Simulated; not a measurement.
**A bilayer of two PtSe₂ sheets of the 1T type, the upper one turned by 180 degrees about the normal: two sheets slid over each other**

Aim: map the energy of a bilayer of two PtSe₂ sheets of the 1T type, the upper one turned by 180 degrees about the normal (6 atoms in the cell) over two coordinates, and find its wells, ridges and stiffness.

Program: an electronic-structure code. Level of theory: DFT PBE+D3(BJ), scalar-relativistic, plane waves, PAW. These are calculated values, not measurements.

4 further runs of the same task are left out: 1 that didn't finish, 3 set aside as unsound or not needed.

## 1. Starting point

The structure is trigonal, space group P-3m1 (No. 164). Conventional cell: a = 3.706 Å, b = 3.706 Å, c = 32.000 Å, α = 90.00°, β = 90.00°, γ = 120.00°. Around Pt (site symmetry -3m) lie 6 Se at 2.52 Å. Se (site symmetry 3m) has 3 Pt at 2.52 Å in its first shell of neighbours.

As a file:

```
CELL_PARAMETERS angstrom
3.70629 0.00000 0.00000
-1.85314 3.20974 0.00000
0.00000 0.00000 32.00000
ATOMIC_POSITIONS crystal
Pt 0.00000 0.00000 0.50000
Se 0.33333 0.66667 0.54141
Se 0.66667 0.33333 0.45859
```

This sheet was relaxed beforehand with the same method; its gap on the mesh is 1.36 eV.

## 2. The lower layer alone in the bilayer's cell

A dipole layer in the vacuum cancels the field that periodic copies would set up if the slab's two faces differ.

Input file input.yaml:

```yaml
crystal:
  lattice:
    - [3.7062872928, 0.0, 0.0]
    - [-1.8531436464, 3.2097389493, 0.0]
    - [0.0, 0.0, 22.799851584]
  atoms:
    - { symbol: Pt, position: [0.0, 0.0, 0.2554824918] }
    - { symbol: Se, position: [0.3333333333, 0.6666666667, 0.3135952778] }
    - { symbol: Se, position: [0.6666666667, 0.3333333333, 0.1973697058] }
basis:
  ecutwfc: 420
kpoints:
  mp_grid: { grid: [9, 9, 1] }
hamiltonian:
  xc: pbe
  pseudopotentials: { kind: paw, paw: { folder: soft_1 } }
  dispersion: d3bj
scf:
  occupations: { method: gaussian, width: 0.05 }
output:
  forces: true
  eigenvalues: true
efield:
  axis: 3
  dipole_correction: true
  ramp_width: 0.04
```

On the command line:

```bash
> dft run input.yaml --threads 1 --pin off --max-ram 3072MiB --backend cpu --events-out ev --progress --plain --runs-dir out
```

Standard output, cut to the lines that bear on the results:

```text
Warning: RAYON_NUM_THREADS=1 ignored (pool sized by the plan → 1); use --threads N
[...]
Pseudopotentials: kind: paw
Pseudopotential: Pt, paw, valence charge 18, recommended cutoff 420 eV (normal), <dir>
Pseudopotential: Se, paw, valence charge 16, recommended cutoff 420 eV (normal), <dir>
Functional definition: PBE
[...]
Crystal: 3 atoms, lattice volume = 271.232 Å³
Basis set: ecut = 420 eV, 5357 PW (Γ), exchange–correlation on 50×50×320 points (8 copies of the dense FFT grid, shifted against one another)
Bands: 30, of which v1, the nominal top of the filled ones, is band 25 counted from 1 (24 counted from 0)
Symmetry: 6 space group operations
k-points: 12 of 81 (time reversal used)
[...]
SCF iter   1: F=—  HF=-23465.759552 eV  |F-HF|=—  |Δ(HF+E_count)|=         —  Δρ=3.86e-2  dr2=4.42e0  ethr=3.10e-3  p=0.000 e·Å  D=4.13e-6 V/Å  ΔV_dip=-0.00 eV  dr2_dipole=1.26e-7  V_vac-E_F(+/−)=4.84/4.84 eV  ⟨swp⟩=8.3  Hψ=1713  notcnv=0
[...]
SCF iter  10: F=-23464.958535 eV  HF=-23464.958535 eV  |F-HF|=1.51e-8  |Δ(HF+E_count)|=   6.97e-8  Δρ=2.13e-6  dr2=9.08e-9  ethr=2.00e-10  p=-0.000 e·Å  D=-3.22e-6 V/Å  ΔV_dip=0.00 eV  dr2_dipole=6.90e-10  V_vac-E_F(+/−)=4.97/4.97 eV  ⟨swp⟩=12.8  Hψ=1713  notcnv=0
[...]
SCF converged after 10 iterations
Free energy (F): -23464.958535 eV
[...]
E sigma→0 (E₀):  -23464.958535 eV
Fermi energy:    -1.037824 eV
Dipole field:    D = 0.000027 V/Å  (p = 0.000041 e·Å, saw-weighted, corrected)
Work function:   Φ+ = 4.9707 eV   Φ− = 4.9713 eV
Levels:          The Fermi level and band energies are counted from a zero that moves with the ramp; work functions are not
[...]
--- Forces (eV/Å), atoms counted from 1 ---
  atom   1  Pt    -0.00000000    -0.00000000     0.00000853
  atom   2  Se    -0.00000000    -0.00000000    -0.00056157
  atom   3  Se     0.00000000     0.00000000     0.00055203
[...]
--- Band table (eV; the first three rows and the last of 12) ---
[...]
```

Wall time 6.3 s (1 thread of Intel Xeon 6975P-C (Granite Rapids), shared host); peak memory 0.5 GiB.

This gives gap on the mesh 1.36 eV; ionisation potential 5.65 eV; electron affinity 4.29 eV.

## 3. The grid

Atoms count from 1 in the order of the input.

The upper layer of a bilayer is slid over the lower one; relaxed at each slide: the heights of all atoms; the origin of the map has Se6 above Se2.

The axes are (1) slide of the upper layer along the first cell vector, from Se6 above Se2: 6 values from 0.000 to 0.833, periodic; (2) slide of the upper layer along the second cell vector, from Se6 above Se2: 6 values from 0.000 to 0.833, periodic.

Relaxed at each point: the heights of all atoms. Points are written as (first, second).

The two vectors of the plane (Å): (3.706, 0.000, 0.000); (-1.853, 3.210, 0.000).

All runs of the grid follow.

## 4. Grid point (0/6, 0/6) of the map's two axes

Changes to input.yaml since step 2:

```diff
@@ -9,2 +9,5 @@
     - { symbol: Se, position: [0.6666666667, 0.3333333333, 0.1973697058] }
+    - { symbol: Pt, position: [1.0, 1.0, 0.521182721] }
+    - { symbol: Se, position: [0.6666666667, 0.3333333333, 0.579295507] }
+    - { symbol: Se, position: [0.3333333333, 0.6666666667, 0.463069935] }
 basis:
@@ -22,2 +25,7 @@
   eigenvalues: true
+relax:
+  adjacent_minimum: "off"
+  f_tol: 0.003
+  max_steps: 20
+  constraints: [{ site: 2 }, { sites: [0, 1, 3, 4, 5], fix: xy }]
 efield:
```

On the command line:

```bash
> dft run input.yaml --threads 1 --pin off --max-ram 3072MiB --backend cpu --events-out ev --progress --plain --runs-dir out
```

Standard output:

```text
Warning: RAYON_NUM_THREADS=1 ignored (pool sized by the plan → 1); use --threads N
Engine: dft, x86_64-unknown-linux-gnu
[... 4 set-up lines as earlier in the session ...]
  parameter kappa = 0.804
  parameter beta = 0.06672455060314922
  exchange = pbe_x(kappa = kappa, mu = beta*pi^2/3)
  correlation = pbe_c(beta = beta)
Crystal: 6 atoms, lattice volume = 271.232 Å³
Basis set: ecut = 420 eV, 5357 PW (Γ), exchange–correlation on 50×50×320 points (8 copies of the dense FFT grid, shifted against one another)
Bands: 60, of which v1, the nominal top of the filled ones, is band 50 counted from 1 (49 counted from 0)
[... 1 set-up line as earlier in the session ...]
k-points: 12 of 81 (time reversal used)
Non-local potential: Pt, projectors of the file, l = 0: 3, l = 1: 2, l = 2: 2, l = 3: 1
Non-local potential: Se, projectors of the file, l = 0: 2, l = 1: 2, l = 2: 3, l = 3: 1
PAW form: soft (Blöchl's): semilocal exchange-correlation on the pseudo side does not see the compensation charge
PAW one-centre angular grid: Pt, 590 points (default); XC on 64 Gauss nodes
PAW one-centre angular grid: Se, 590 points (default); XC on 64 Gauss nodes
Initial density: superposition of atomic densities (neutral atoms: chi_scale 0, normalization atom)
Initial wavefunctions: pseudopotential atomic-orbital guess
Functional: x = pbe(κ = 0.804, μ = 0.2195149727645171), c = pbe(β = 0.06672455060314922)
SCF iter   1: F=—  HF=-46931.699914 eV  |F-HF|=—  |Δ(HF+E_count)|=         —  Δρ=5.41e-2  dr2=8.71e0  ethr=3.10e-3  p=-0.000 e·Å  D=-5.31e-6 V/Å  ΔV_dip=0.00 eV  dr2_dipole=4.20e-9  V_vac-E_F(+/−)=4.74/4.74 eV  ⟨swp⟩=7.5  Hψ=2814  notcnv=0  defer=2
efield: sawtooth ramp at fractional position 0.8683 (placed from the atoms, in the widest stretch of the axis that holds none; the zero of the levels goes with the place), width 0.0400; the density the first Hamiltonian is built on has a dipole p = -0.000 e·Å; the dipole correction subtracts the counter field D = -5.31e-6 V/Å, which shifts the + side's vacuum level by +0.00 eV against the − side's; the planar-averaged density in the ramp window peaks in size at 8.8e-6 e/Å³
preconditioner: auto → Resta (q_TF=auto, 2.310 Å⁻¹)  ε∞=3.5  [insulator: Δε(μ)=1.105 eV  Ē_g=9.435 eV  σ=0.050 eV  W_gap=1.00  n_scr=70 (ndim 8)  ℏωp=15.0 eV  f_vac=0.503  D(μ)=0.00/eV (n_scr^D=0)  ε∞_Penn≈3.5  vacuum switching on, ρ_ref=6.5e-3 e/Å³]
SCF iter   2: F=—  HF=-46930.514441 eV  |F-HF|=—  |Δ(HF+E_count)|=    1.19e0  Δρ=2.20e-2  dr2=2.24e0  ethr=3.10e-3  p=-0.000 e·Å  D=-4.32e-6 V/Å  ΔV_dip=0.00 eV  dr2_dipole=1.04e-8  V_vac-E_F(+/−)=5.39/5.39 eV  ⟨swp⟩=3.0  Hψ=1507  notcnv=0  defer=72
SCF iter   3: F=—  HF=-46930.139177 eV  |F-HF|=—  |Δ(HF+E_count)|=   3.75e-1  Δρ=1.15e-2  dr2=1.75e-1  ethr=2.24e-3  p=-0.000 e·Å  D=-1.73e-5 V/Å  ΔV_dip=0.00 eV  dr2_dipole=4.30e-8  V_vac-E_F(+/−)=5.10/5.10 eV  ⟨swp⟩=2.0  Hψ=971  notcnv=0  defer=72
SCF iter   4: F=—  HF=-46930.123541 eV  |F-HF|=—  |Δ(HF+E_count)|=   1.56e-2  Δρ=1.64e-3  dr2=4.61e-2  ethr=1.75e-4  p=0.000 e·Å  D=1.17e-4 V/Å  ΔV_dip=-0.00 eV  dr2_dipole=3.09e-6  V_vac-E_F(+/−)=4.92/4.92 eV  ⟨swp⟩=2.0  Hψ=938  notcnv=0  defer=72
SCF iter   5: F=—  HF=-46930.120849 eV  |F-HF|=—  |Δ(HF+E_count)|=   2.69e-3  Δρ=9.84e-4  dr2=1.60e-2  ethr=4.61e-5  p=-0.000 e·Å  D=-9.28e-5 V/Å  ΔV_dip=0.00 eV  dr2_dipole=1.86e-6  V_vac-E_F(+/−)=4.84/4.84 eV  ⟨swp⟩=2.0  Hψ=845  notcnv=0  defer=72
SCF iter   6: F=—  HF=-46930.120276 eV  |F-HF|=—  |Δ(HF+E_count)|=   5.73e-4  Δρ=4.30e-4  dr2=9.53e-4  ethr=1.60e-5  p=0.000 e·Å  D=1.86e-5 V/Å  ΔV_dip=-0.00 eV  dr2_dipole=8.59e-8  V_vac-E_F(+/−)=4.86/4.86 eV  ⟨swp⟩=2.0  Hψ=743  notcnv=0  defer=72
SCF iter   7: F=—  HF=-46930.120648 eV  |F-HF|=—  |Δ(HF+E_count)|=   3.72e-4  Δρ=1.49e-4  dr2=1.84e-4  ethr=9.53e-7  p=-0.000 e·Å  D=-1.76e-4 V/Å  ΔV_dip=0.00 eV  dr2_dipole=6.55e-6  V_vac-E_F(+/−)=4.85/4.85 eV  ⟨swp⟩=2.0  Hψ=912  notcnv=0  defer=72
SCF iter   8: F=—  HF=-46930.120762 eV  |F-HF|=—  |Δ(HF+E_count)|=   1.14e-4  Δρ=7.13e-5  dr2=7.72e-5  ethr=1.84e-7  p=0.001 e·Å  D=4.13e-4 V/Å  ΔV_dip=-0.01 eV  dr2_dipole=3.79e-5  V_vac-E_F(+/−)=4.84/4.85 eV  ⟨swp⟩=2.0  Hψ=910  notcnv=0  defer=72
SCF iter   9: F=—  HF=-46930.120758 eV  |F-HF|=—  |Δ(HF+E_count)|=   3.66e-6  Δρ=4.17e-5  dr2=1.00e-5  ethr=7.72e-8  p=-0.000 e·Å  D=-1.30e-4 V/Å  ΔV_dip=0.00 eV  dr2_dipole=3.54e-6  V_vac-E_F(+/−)=4.85/4.85 eV  ⟨swp⟩=2.0  Hψ=743  notcnv=0  defer=72
SCF iter  10: F=—  HF=-46930.120761 eV  |F-HF|=—  |Δ(HF+E_count)|=   3.31e-6  Δρ=1.33e-5  dr2=6.66e-7  ethr=1.00e-8  p=-0.000 e·Å  D=-2.59e-5 V/Å  ΔV_dip=0.00 eV  dr2_dipole=9.33e-8  V_vac-E_F(+/−)=4.85/4.85 eV  ⟨swp⟩=2.0  Hψ=900  notcnv=0  defer=72
SCF iter  11: F=-46930.120762 eV  HF=-46930.120762 eV  |F-HF|=8.68e-8  |Δ(HF+E_count)|=   7.84e-7  Δρ=5.87e-6  dr2=1.83e-7  ethr=2.25e-10  p=-0.000 e·Å  D=-7.38e-6 V/Å  ΔV_dip=0.00 eV  dr2_dipole=6.71e-9  V_vac-E_F(+/−)=4.85/4.85 eV  ⟨swp⟩=14.4  Hψ=3754  notcnv=0
SCF 1 converged in 11 iterations: F = -46930.120762 eV  dr2 = 1.83e-7
relax step   1: F+E_penalty+E_count = -46930.12076203 eV  Δ(F+E_penalty+E_count) = +0.000e0 eV  max|allowed force component| = 1.192e-1 eV/Å  Δτ_max = 0.0000 Å  (11 SCF iters, dr2 threshold 2.25e-7 eV, accepted)
[... 15 lines left out ...]
relax step   2: F+E_penalty+E_count = -46930.12584529 eV  Δ(F+E_penalty+E_count) = -5.083e-3 eV  max|allowed force component| = 2.043e-1 eV/Å  Δτ_max = 0.1948 Å  (9 SCF iters, dr2 threshold 8.88e-7 eV, accepted)
[... 9 lines left out ...]
relax step   3: F+E_penalty+E_count = -46930.12987417 eV  Δ(F+E_penalty+E_count) = -4.029e-3 eV  max|allowed force component| = 5.607e-3 eV/Å  Δτ_max = 0.0320 Å  (6 SCF iters, dr2 threshold 2.61e-6 eV, accepted)
[... 9 lines left out ...]
relax step   4: F+E_penalty+E_count = -46930.12987484 eV  Δ(F+E_penalty+E_count) = -6.719e-7 eV  max|allowed force component| = 5.550e-3 eV/Å  Δτ_max = 0.0000 Å  (5 SCF iters, accepted)
[... 9 lines left out ...]
relax step   5: F+E_penalty+E_count = -46930.12988053 eV  Δ(F+E_penalty+E_count) = -5.688e-6 eV  max|allowed force component| = 7.002e-4 eV/Å  Δτ_max = 0.0024 Å  (6 SCF iters, accepted)
SCF converged after 6 iterations
Free energy (F): -46930.129881 eV
Harris-Foulkes:  -46930.129881 eV  (|F-HF|=4.93e-9)
Internal energy: -46930.129881 eV  (E = F + TS)
E sigma→0 (E₀):  -46930.129881 eV
Fermi energy:    2.984547 eV
Dipole field:    D = -0.000031 V/Å  (p = -0.000047 e·Å, saw-weighted, corrected)
Work function:   Φ+ = 4.8942 eV   Φ− = 4.8935 eV
Levels:          The Fermi level and band energies are counted from a zero that moves with the ramp; work functions are not
--- Per-component energies (eV) ---
  E_band       = -2907.572036
  E_kinetic    = 1633.480849
  E_local      = -88448.618451  (includes V_loc(G=0)·N_el)
  E_nonlocal   = -1008.935604
  E_hartree    = 43605.024307
  E_xc         = -804.558240
  E_vxc        = -903.562983  (∫ρ·V_xc dr)
  E_paw        = -27488.910805  (= ΣΔE_a)
  E_vpaw       = -1389.991313  (= ΣTr[D̂ρ^β])
  E_aug_tail   = 0.000788  (compensation charges beyond the density's cutoff)
  E_efield     = 0.000000  (sawtooth field / dipole correction)
  E_vefield    = 0.000280  (∫n·V_field dr)
  E_ewald      = 25584.434876
  E_disp       = -2.047601  (pairwise vdW)
  E_smearing   = -0.000000  (= −TS)
  E_closure    = 0.000000  (closes the sum)
  Σ components = -46930.129881   (vs F -46930.129881, Δ=0.00e0)
--- Forces (eV/Å), atoms counted from 1 ---
  atom   1  Pt    -0.00000000    -0.00000000    -0.00059658
  atom   2  Se    -0.00000000    -0.00000000    -0.00070018
  atom   3  Se     0.00000000     0.00000000     0.00003614
  atom   4  Pt    -0.00000000    -0.00000000     0.00030270
  atom   5  Se     0.00000000     0.00000000     0.00062843
  atom   6  Se    -0.00000000    -0.00000000     0.00030412
  max |Σ_I F_I| component: 2.54e-5 eV/Å
--- Band table (eV; the first three rows and the last of 12) ---
  k-point 0: bands = ["-96.3121", "-96.3119", "-50.4617", "-50.4617", "-50.4616", "-50.4616", "-50.4137", "-50.4136", "-45.1720", "-45.1720", "-45.1720", "-45.1720", "-45.1548", "-45.1548", "-45.1547", "-45.1547", "-45.1451", "-45.1451", "-45.1450", "-45.1450", "-45.1345", "-45.1340", "-45.1220", "-45.1220", "-45.1219", "-45.1219", "-45.1096", "-45.1095", "-11.8691", "-11.8155", "-10.1295", "-10.0216", "-3.1255", "-2.8812", "-2.8812", "-2.8751", "-2.8751", "-2.8075", "-0.6573", "-0.6573", "-0.6561", "-0.6561", "0.6539", "1.0023", "1.2500", "2.0863", "2.1759", "2.1759", "2.2416", "2.2416", "5.1223", "5.1223", "5.2275", "5.2275", "6.7458", "7.1443", "7.5934", "7.7910", "7.8896", "8.6051"]
[... 3 lines left out ...]
--- Relaxed structure (5 steps of the walk, 5 accepted, 0 SCFs on fresh bases) ---
  F+E_penalty+E_count = -46930.12988053 eV   max|allowed force component| = 7.002e-4 eV/Å
  atoms:
    - { symbol: Pt, position: [0.0, 0.0, 0.25554570469642346] }
    - { symbol: Se, position: [0.3333333333333333, 0.6666666666666666, 0.3135172542617438] }
    - { symbol: Se, position: [0.6666666666666665, 0.3333333333333333, 0.19736970579999993] }
    - { symbol: Pt, position: [1.0, 1.0, 0.5290300020250582] }
    - { symbol: Se, position: [0.6666666666666665, 0.3333333333333333, 0.5872033016082238] }
    - { symbol: Se, position: [0.3333333333333333, 0.6666666666666666, 0.4710597480727493] }
```

Run time: 52 s. Hardware: 1 thread of Intel Xeon 6975P-C (Granite Rapids), shared host; peak memory 0.57 GiB.

Step by step:

| step | energy from step 1 (eV/cell) | largest force component (eV/Å) |
| --- | --- | --- |
| 1 | 0.0000 | 0.1192 |
| 2 | -0.0051 | 0.2043 |
| 3 | -0.0091 | 0.0056 |
| 4 | -0.0091 | 0.0056 |
| 5 | -0.0091 | 0.0007 |

Step 1 is the start.

Atoms 3, counted from 1, stay fixed.

This gives gap on the mesh 0.89 eV; ionisation potential 5.34 eV; electron affinity 4.45 eV.

## 5. Point (0/6, 2/6) of the map's two axes

Changes to input.yaml since step 4:

```diff
@@ -6,8 +6,8 @@
   atoms:
-    - { symbol: Pt, position: [0.0, 0.0, 0.2554824918] }
-    - { symbol: Se, position: [0.3333333333, 0.6666666667, 0.3135952778] }
+    - { symbol: Pt, position: [0.0, 0.0, 0.2555457047] }
+    - { symbol: Se, position: [0.3333333333, 0.6666666667, 0.3135172543] }
     - { symbol: Se, position: [0.6666666667, 0.3333333333, 0.1973697058] }
-    - { symbol: Pt, position: [1.0, 1.0, 0.521182721] }
-    - { symbol: Se, position: [0.6666666667, 0.3333333333, 0.579295507] }
-    - { symbol: Se, position: [0.3333333333, 0.6666666667, 0.463069935] }
+    - { symbol: Pt, position: [1.0, 1.3333333333, 0.529030002] }
+    - { symbol: Se, position: [0.6666666667, 0.6666666667, 0.5872033016] }
+    - { symbol: Se, position: [0.3333333333, 1.0, 0.4710597481] }
 basis:
```

On the command line:

```bash
> dft run input.yaml --threads 1 --pin off --max-ram 3072MiB --backend cpu --events-out ev --progress --plain --runs-dir out
```

Standard output, cut to the lines that bear on the results:

```text
[...]
relax step   8: F+E_penalty+E_count = -46930.20521943 eV  Δ(F+E_penalty+E_count) = -2.109e-6 eV  max|allowed force component| = 1.544e-4 eV/Å  Δτ_max = 0.0036 Å  (8 SCF iters, accepted)
SCF converged after 8 iterations
Free energy (F): -46930.205219 eV
[...]
E sigma→0 (E₀):  -46930.205219 eV
Fermi energy:    3.045001 eV
Dipole field:    D = 0.000024 V/Å  (p = 0.000035 e·Å, saw-weighted, corrected)
Work function:   Φ+ = 4.8340 eV   Φ− = 4.8345 eV
Levels:          The Fermi level and band energies are counted from a zero that moves with the ramp; work functions are not
[...]
--- Forces (eV/Å), atoms counted from 1 ---
  atom   1  Pt    -0.00447046     0.05665535    -0.00003280
  atom   2  Se     0.06284552    -0.12208147     0.00010911
  atom   3  Se     0.00892431    -0.05114068     0.00014256
  atom   4  Pt     0.04682878    -0.03219860     0.00001686
  atom   5  Se    -0.03982554     0.03329784    -0.00008515
  atom   6  Se    -0.07430272     0.11546704    -0.00015438
[...]
--- Band table (eV; the first three rows and the last of 41) ---
[...]
--- Relaxed structure (8 steps of the walk, 8 accepted, 0 SCFs on fresh bases) ---
  F+E_penalty+E_count = -46930.20521943 eV   max|allowed force component| = 1.544e-4 eV/Å
  atoms:
    - { symbol: Pt, position: [0.0, 0.0, 0.2556226627484236] }
    - { symbol: Se, position: [0.33333333330000003, 0.6666666667000001, 0.3134434337014382] }
    - { symbol: Se, position: [0.6666666667000001, 0.33333333330000003, 0.19736970579999996] }
    - { symbol: Pt, position: [1.0, 1.3333333333000001, 0.5076849442936439] }
    - { symbol: Se, position: [0.6666666667000001, 0.6666666667000001, 0.5659376356735147] }
    - { symbol: Se, position: [0.3333333333000001, 1.0000000000000002, 0.4498643199849453] }
```

Run time: 4.1 min. Hardware: 1 thread of Intel Xeon 6975P-C (Granite Rapids), shared host; peak memory 0.82 GiB.

Over 8 steps the energy fell by 0.036 eV, and no atom moved more than 0.49 Å.

This gives gap on the mesh 0.66 eV (a mesh can miss band crossings, so it may be none).

## 6. The run at (2/6, 4/6) of the map's two axes

Changes to input.yaml since step 5:

```diff
@@ -6,8 +6,8 @@
   atoms:
-    - { symbol: Pt, position: [0.0, 0.0, 0.2555457047] }
-    - { symbol: Se, position: [0.3333333333, 0.6666666667, 0.3135172543] }
+    - { symbol: Pt, position: [0.0, 0.0, 0.2556226627] }
+    - { symbol: Se, position: [0.3333333333, 0.6666666667, 0.3134434337] }
     - { symbol: Se, position: [0.6666666667, 0.3333333333, 0.1973697058] }
-    - { symbol: Pt, position: [1.0, 1.3333333333, 0.529030002] }
-    - { symbol: Se, position: [0.6666666667, 0.6666666667, 0.5872033016] }
-    - { symbol: Se, position: [0.3333333333, 1.0, 0.4710597481] }
+    - { symbol: Pt, position: [1.3333333333, 1.6666666667, 0.5076849443] }
+    - { symbol: Se, position: [1.0, 1.0, 0.5659376357] }
+    - { symbol: Se, position: [0.6666666667, 1.3333333333, 0.44986432] }
 basis:
```

On the command line:

```bash
> dft run input.yaml --threads 1 --pin off --max-ram 3072MiB --backend cpu --events-out ev --progress --plain --runs-dir out
```

Standard output, cut to the lines that bear on the results:

```text
Warning: RAYON_NUM_THREADS=1 ignored (pool sized by the plan → 1); use --threads N
[...]
[... 4 set-up lines as earlier in the session ...]
[...]
Crystal: 6 atoms, lattice volume = 271.232 Å³
Basis set: ecut = 420 eV, 5357 PW (Γ), exchange–correlation on 50×50×320 points (8 copies of the dense FFT grid, shifted against one another)
Bands: 60, of which v1, the nominal top of the filled ones, is band 50 counted from 1 (49 counted from 0)
[... 1 set-up line as earlier in the session ...]
Space group: P3m1 (ITA 156), of the structure as read, at distance tolerance 6.5e-5 Å
k-points: 12 of 81 (time reversal used)
[...]
  atom   1  Pt    -0.00000000    -0.00000000    -0.00044550
  atom   2  Se    -0.00000000    -0.00000000    -0.00149072
  atom   3  Se     0.00000000     0.00000000     0.00185585
  atom   4  Pt    -0.00000000    -0.00000000    -0.00105796
  atom   5  Se     0.00000000     0.00000000    -0.00017460
  atom   6  Se    -0.00000000    -0.00000000     0.00132550
[...]
--- Band table (eV; the first three rows and the last of 12) ---
[...]
--- Relaxed structure (8 steps of the walk, 8 accepted, 0 SCFs on fresh bases) ---
  F+E_penalty+E_count = -46930.30649115 eV   max|allowed force component| = 1.491e-3 eV/Å
  atoms:
    - { symbol: Pt, position: [0.0, 0.0, 0.2556946151506681] }
    - { symbol: Se, position: [0.3333333333333333, 0.6666666666666669, 0.31327900059363617] }
    - { symbol: Se, position: [0.6666666666666665, 0.3333333333333333, 0.19736970579999993] }
    - { symbol: Pt, position: [1.333333333333333, 1.6666666666666667, 0.48854342924839783] }
    - { symbol: Se, position: [1.0, 1.0, 0.546792069605367] }
    - { symbol: Se, position: [0.6666666666666666, 1.3333333333333333, 0.430622552703301] }
```

Run time: 81 s. Hardware: 1 thread of Intel Xeon 6975P-C (Granite Rapids), shared host; peak memory 0.58 GiB.

The steps of the relaxation:

```csv
step,energy from step 1 (eV/cell),largest force component (eV/Å)
1,0.0000,0.1356
2,-0.0237,0.1535
3,-0.0398,0.0880
4,-0.0418,0.0096
5,-0.0418,0.0096
6,-0.0419,0.0068
7,-0.0419,0.0015
8,-0.0419,0.0015
```

Step 1 is the start.

Read from this run: gap on the mesh 0.55 eV (a mesh can miss band crossings, so it may be none); dipole along +c 0.007 e·Å per cell.

[end of part 1 of 2]
